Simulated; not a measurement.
## Molecular dynamics of Li3Ca2Si2O8

Input file:

```yaml
crystal:
  lattice:
    - [5.100652, 0.0, 0.0]
    - [0.0, 5.100652, 0.0]
    - [0.0, 0.0, 6.710442]
  atoms:
    - { symbol: Li, position: [-0.01057546, 0.49458257, 0.29525355] }
    - { symbol: Ca, position: [-0.0015597, -0.03701607, 0.49009518] }
    - { symbol: Si, position: [-0.01043083, -0.00280067, -0.02641527] }
    - { symbol: O, position: [0.7232909, 0.30824576, 0.62852401] }
    - { symbol: O, position: [0.3517299, 0.69362766, 0.67645127] }
    - { symbol: O, position: [0.26284508, 0.34290662, 0.40504577] }
    - { symbol: O, position: [0.24250799, 0.17345345, 0.88652099] }
    - { symbol: Li, position: [0.06332002, 0.47722765, 0.76350765] }
    - { symbol: Li, position: [0.49939499, 0.02052243, 0.74355696] }
    - { symbol: Ca, position: [0.48894995, 0.52328437, 0.01372075] }
    - { symbol: Si, position: [0.52354062, 0.5046338, 0.51525229] }
    - { symbol: O, position: [0.09390542, 0.79388849, 0.14484231] }
    - { symbol: O, position: [0.77922173, 0.21570365, 0.07143486] }
    - { symbol: O, position: [0.84784973, 0.81790218, 0.80080002] }
    - { symbol: O, position: [0.6846069, 0.68877853, 0.37372307] }
basis:
  ecutwfc: 420.0
kpoints:
  mp_grid: { grid: [2, 2, 1] }
hamiltonian:
  xc: pbe
scf:
  occupations: { method: fermi_dirac, width: 0.05 }
  lower_state_search: "off"
md:
  timestep: 6.0
  n_steps: 200
  ensemble: nve
  temperature: 650.0
  initial_velocities: maxwell_boltzmann
  seed: 55234
```

Command:

```bash
$ dft run input.yaml --threads 1 --pin off --max-ram 3072MiB --backend cpu --events-out ev --progress --plain --runs-dir out
```

It goes on from the last frame of an earlier run, with new velocities.

Output, in part (step lines):

```
md step     0: t =     0.00 fs  T =   650.0 K  F+E_penalty+E_count = -10076.06528794 eV  E_kin = 1.176266 eV  conserved = -10074.88902195 eV  (11 SCF iters)
md step     1: t =     6.00 fs  T =   496.7 K  F+E_penalty+E_count = -10075.77188368 eV  E_kin = 0.898812 eV  conserved = -10074.87307163 eV  (13 SCF iters)
md step     2: t =    12.00 fs  T =   452.2 K  F+E_penalty+E_count = -10075.70026863 eV  E_kin = 0.818262 eV  conserved = -10074.88200676 eV  (13 SCF iters)
md step     3: t =    18.00 fs  T =   478.9 K  F+E_penalty+E_count = -10075.74570123 eV  E_kin = 0.866673 eV  conserved = -10074.87902854 eV  (13 SCF iters)
md step     4: t =    24.00 fs  T =   580.9 K  F+E_penalty+E_count = -10075.93648439 eV  E_kin = 1.051296 eV  conserved = -10074.88518829 eV  (14 SCF iters)
md step     5: t =    30.00 fs  T =   726.4 K  F+E_penalty+E_count = -10076.22042128 eV  E_kin = 1.314504 eV  conserved = -10074.90591758 eV  (13 SCF iters)
md step     6: t =    36.00 fs  T =   779.5 K  F+E_penalty+E_count = -10076.31720152 eV  E_kin = 1.410581 eV  conserved = -10074.90662021 eV  (13 SCF iters)
md step     7: t =    42.00 fs  T =   736.8 K  F+E_penalty+E_count = -10076.21608613 eV  E_kin = 1.333290 eV  conserved = -10074.88279618 eV  (12 SCF iters)
[... lines left out ...]
md step   200: t =  1200.00 fs  T =   552.9 K  F+E_penalty+E_count = -10075.86900878 eV  E_kin = 1.000596 eV  conserved = -10074.86841286 eV  (13 SCF iters)
```

The steps, from the saved trajectory:

```
time (fs)  T (K)  potential energy less start (eV)  conserved less start (meV/atom)
      0.0    650                             0.000                             0.00
     36.0    779                            -0.252                            -1.17
     72.0    710                            -0.099                             0.67
    108.0    570                             0.145                            -0.06
    144.0    720                            -0.130                            -0.20
    180.0    750                            -0.200                            -1.29
    216.0    740                            -0.171                            -0.54
    252.0    662                            -0.016                             0.37
    288.0    521                             0.243                             0.63
    324.0    751                            -0.192                            -0.64
    360.0    894                            -0.471                            -1.94
    396.0    686                            -0.072                            -0.40
    432.0    686                            -0.055                             0.72
    468.0    583                             0.143                             1.38
    504.0    651                            -0.008                            -0.39
    540.0    664                            -0.020                             0.36
    576.0    901                            -0.474                            -1.29
    612.0    441                             0.380                             0.11
    648.0    847                            -0.368                            -0.79
    684.0    637                             0.043                             1.28
    720.0    525                             0.239                             0.77
    756.0    503                             0.292                             1.73
    792.0    647                             0.023                             1.10
    828.0    559                             0.197                             2.16
    864.0    584                             0.126                             0.42
    900.0    632                             0.052                             1.29
    936.0    419                             0.442                             1.60
    972.0    534                             0.226                             1.10
   1008.0    726                            -0.128                             0.58
   1044.0    521                             0.237                             0.17
   1080.0    763                            -0.205                             0.02
   1116.0    944                            -0.556                            -1.58
   1152.0    608                             0.071                            -0.35
   1188.0    811                            -0.312                            -1.42
```

All steps were run. The conserved energy stayed within 2.7 meV per atom of its start (net change 1.4 meV per atom), so there is no drift, though single steps change it by up to 59 meV in the whole system, a sign of fast motions only just resolved. A run of 1.2 ps of so small a system gives no equilibrium averages. Limits of this set-up: coarse k mesh, odd electron count without spin.

Mean squared displacements from the first frame to the last, about the centre of mass: Li 0.09 Å², Ca 0.13 Å², Si 0.03 Å², O 0.22 Å².

Last frame:

```xyz
15
Lattice="5.1007 0.0000 0.0000 0.0000 5.1007 0.0000 0.0000 0.0000 6.7104" Properties=species:S:1:pos:R:3
Li -0.074 2.643 1.668
Ca -0.164 0.114 3.125
Si -0.087 -0.104 -0.056
O 3.548 1.499 4.005
O 1.712 3.683 4.253
O 1.435 1.895 2.463
O 0.949 0.773 5.713
Li 0.030 2.492 4.955
Li 2.427 0.124 5.134
Ca 2.627 2.455 0.343
Si 2.587 2.648 3.325
O 0.991 4.028 0.831
O 4.356 1.042 0.878
O 3.994 3.847 6.020
O 3.799 3.531 2.543
```

Time of the run: 10 min on 1 CPU thread of a shared host.
